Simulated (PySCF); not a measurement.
# CoH₄O₄ (-2): ligand-field states, part 2 of 2

PySCF 2.14.0. Atoms count from 0.

## (6) Ligand-field states: state-averaged CASSCF (bond length × 1.08) in water

Job settings and geometry (Å):

```
{"job": {"kind": "lf", "basis": {"metal": "x2c-TZVPall", "ligand": "x2c-SVPall"}, "nevpt": true, "solvent": "water", "reuse": true}, "charge": -2, "metal": "Co", "open_shell": "d7"}
Co     0.000000     0.000000     0.000000
O      1.219017     1.219017     1.219018
H      0.965101     2.096472     1.530787
O     -1.219017    -1.219017     1.219018
H     -0.965101    -2.096472     1.530787
O     -1.219017     1.219017    -1.219018
H     -2.096472     0.965101    -1.530787
O      1.219017    -1.219017    -1.219018
H      2.096472    -0.965101    -1.530787
```

Method: state-averaged CASSCF of the metal d shell, SC-NEVPT2 on the averaged canonical orbitals, state-interaction spin-orbit coupling.

Standard output:

```text
basis functions 124, electrons 65, active (7e, 5o)
start from the orbitals of the previous structure
stage 1: DIIS on the effective Fock matrix, level shift 0.30
cycle   1  E = -1693.5649496202  dE = -1.694e+03  max|g| = 1.015e+00
cycle   2  E = -1693.7523197266  dE = -1.874e-01  max|g| = 1.004e-01
cycle   3  E = -1693.7626455613  dE = -1.033e-02  max|g| = 2.560e-02
cycle   4  E = -1693.7561744388  dE =  6.471e-03  max|g| = 5.725e-02
cycle   5  E = -1693.7472240028  dE =  8.950e-03  max|g| = 8.277e-02
cycle   6  E = -1693.7434339704  dE =  3.790e-03  max|g| = 9.018e-02
cycle   7  E = -1693.7438755840  dE = -4.416e-04  max|g| = 8.747e-02
cycle   8  E = -1693.7418780107  dE =  1.998e-03  max|g| = 8.050e-02
cycle   9  E = -1693.7373354366  dE =  4.543e-03  max|g| = 8.972e-02
cycle  10  E = -1693.7299615876  dE =  7.374e-03  max|g| = 1.018e-01
cycle  11  E = -1693.6942249556  dE =  3.574e-02  max|g| = 1.542e-01
cycle  12  E = -1693.5304922550  dE =  1.637e-01  max|g| = 2.992e-01
cycle  13  E = -1693.0790640620  dE =  4.514e-01  max|g| = 5.171e-01
cycle  14  E = -1692.4537754731  dE =  6.253e-01  max|g| = 9.420e-01
cycle  15  E = -1691.7798964610  dE =  6.739e-01  max|g| = 1.350e+00
stage 2: quasi-Newton rotations from the point of smallest gradient
cycle  17  E = -1693.7654168440  dE = -2.771e-03  max|g| = 1.184e-02
cycle  18  E = -1693.7656179201  dE = -2.011e-04  max|g| = 1.659e-02
cycle  19  E = -1693.7657136226  dE = -9.570e-05  max|g| = 1.161e-03
cycle  20  E = -1693.7657165973  dE = -2.975e-06  max|g| = 5.524e-04
cycle  21  E = -1693.7657171197  dE = -5.224e-07  max|g| = 1.849e-04
cycle  22  E = -1693.7657171707  dE = -5.099e-08  max|g| = 3.547e-05
cycle  23  E = -1693.7657171741  dE = -3.435e-09  max|g| = 1.315e-05
cycle  24  E = -1693.7657171745  dE = -4.065e-10  max|g| = 1.949e-06
converged average energy = -1693.7657171745

 mult deg   label        CASSCF/cm-1   NEVPT2/cm-1
   4   1   4B                  0.0           0.0
   4   2   4E               2148.2        2654.7
   4   1   4B               3218.9        4240.4
   4   1   4A               4213.2        5293.8
   4   2   4E               4573.3        5841.6
   4   1   4A              20836.1       18677.5
   2   1   2B              20000.7       18763.7
   2   1   2A              20037.2       18808.2
   2   2   2E              20120.8       18976.0
   4   2   4E              21220.3       19192.2
   2   1   2A              20321.9       19228.0
   2   1   2A              20467.1       19672.4
   2   2   2E              21374.0       20696.2
   2   1   2B              21637.0       21165.0
   2   2   2E              25736.8       23473.8
   2   1   2A              26056.5       24305.7
   2   2   2E              26373.9       24724.3
   2   1   2B              26253.6       24762.2
   2   1   2A              27248.3       25745.8
   2   1   2A              27750.7       25995.6
   2   1   2B              27615.6       26413.7
   2   2   2E              28070.2       26532.9
   2   1   2A              28384.8       27065.2
   2   2   2E              28314.7       27203.1
   2   1   2B              29450.7       27301.9
   2   2   2E              30276.2       28755.8
   2   1   2B              30625.6       29331.3
   2   1   2A              31316.6       30466.9
   2   1   2B              44562.6       39960.8
   2   2   2E              45101.2       40573.7
   2   1   2B              45202.6       40711.1
   2   1   2A              45512.2       41197.8
   2   2   2E              45708.4       41475.9
   2   1   2A              68981.4       60848.4
   2   1   2B              69330.9       61218.3
   2   2   2E              69644.0       61792.2
   2   1   2B              70093.6       62470.1

spin-orbit levels / cm-1
      0.00  x2  4B 0.95 4E 0.05
     24.86  x2  4B 0.96
   2458.15  x2  4E 0.96
   2728.37  x2  4E 0.95
   2833.70  x2  4E 0.95
   3024.25  x2  4E 0.93 4B 0.04
   4219.94  x2  4B 0.89 4E 0.08
   4330.81  x2  4B 0.89 4E 0.08
   5118.63  x2  4A 0.60 4E 0.35 4B 0.04
   5386.73  x2  4A 0.85 4E 0.11
   5877.92  x2  4E 0.91 4A 0.04
   6289.12  x2  4E 0.88 4A 0.11
   6322.32  x2  4E 0.64 4A 0.31
   6476.17  x2  4E 0.90 4B 0.07
  18611.84  x2  2B 0.62 2E 0.34
  18658.36  x2  4A 0.51 2A 0.26 2E 0.14
  18699.28  x2  4A 0.91 4E 0.07
  18725.40  x2  4A 0.34 2E 0.29 2A 0.26
  18904.34  x2  2A 0.36 2A 0.23 2E 0.22
  19085.83  x2  4E 0.98
  19204.11  x2  4E 0.82 2B 0.07 2E 0.05
  19283.07  x2  4E 0.76 2A 0.10 2A 0.07
  19480.40  x2  2E 0.58 2B 0.29 4E 0.10
  19600.89  x2  4E 0.46 2A 0.23 2E 0.12
  19640.87  x2  4E 0.59 2A 0.17 2E 0.08
  20079.08  x2  2A 0.76 2A 0.11 2E 0.10
  20634.56  x2  2E 0.97
  20848.25  x2  2E 0.71 2B 0.27
  21462.63  x2  2B 0.71 2E 0.28
  23469.28  x2  2E 0.93
```

Wall time 3.1 s (1 thread of AMD EPYC 9R45, shared host); peak memory 0.36 GiB.

Key values:

```tsv
quantity	value
spin-orbit constant ζ	514 cm⁻¹
```

Powder susceptibility:

```tsv
T (K)	χT (cm³ K/mol)	μ(eff)
2	1.768	3.76
20	2.520	4.49
100	2.734	4.68
300	2.856	4.78
```

## (7) The runs side by side

From the NEVPT2 states (cm⁻¹; the spread is that of the fitted one-electron ligand-field levels):

```tsv
step	setting	ground state	next state	orbital spread	Racah B	ζ	μ(eff), 300 K
2	as given	4B	4E at 3622	5368	992	509	4.54
3	bond length × 0.92	4B	4E at 5051	8084	964	500	4.34
4	bond length × 0.96	4B	4E at 4265	6562	978	505	4.43
5	bond length × 1.04	4B	4E at 3093	4424	1003	512	4.66
6	bond length × 1.08	4B	4E at 2655	3672	1012	514	4.78
```

## (8) Results

What follows sums up all 2 parts.

| quantity | value |
| --- | --- |
| spin-orbit constant ζ (step 2, state-averaged CASSCF in water) | 509 cm⁻¹ |
| ground multiplicity, μ(eff) at 300 K (step 2, 4 donors at 1.96 Å) | 4, 4.54 μB |
| ground multiplicity, μ(eff) at 300 K (step 3, 4 donors at 1.80 Å) | 4, 4.34 μB |
| ground multiplicity, μ(eff) at 300 K (step 4, 4 donors at 1.88 Å) | 4, 4.43 μB |
| ground multiplicity, μ(eff) at 300 K (step 5, 4 donors at 2.03 Å) | 4, 4.66 μB |
| ground multiplicity, μ(eff) at 300 K (step 6, 4 donors at 2.11 Å) | 4, 4.78 μB |

In words: In step 2, χT goes from 1.64 at 2 K to 2.58 cm³ K/mol at 300 K, as higher levels fill or mix in. The spread of the ligand-field levels runs from 3672 cm⁻¹ (bond length × 1.08) to 8084 cm⁻¹ (bond length × 0.92); μ(eff) at 300 K: 4.34 to 4.78 μB.
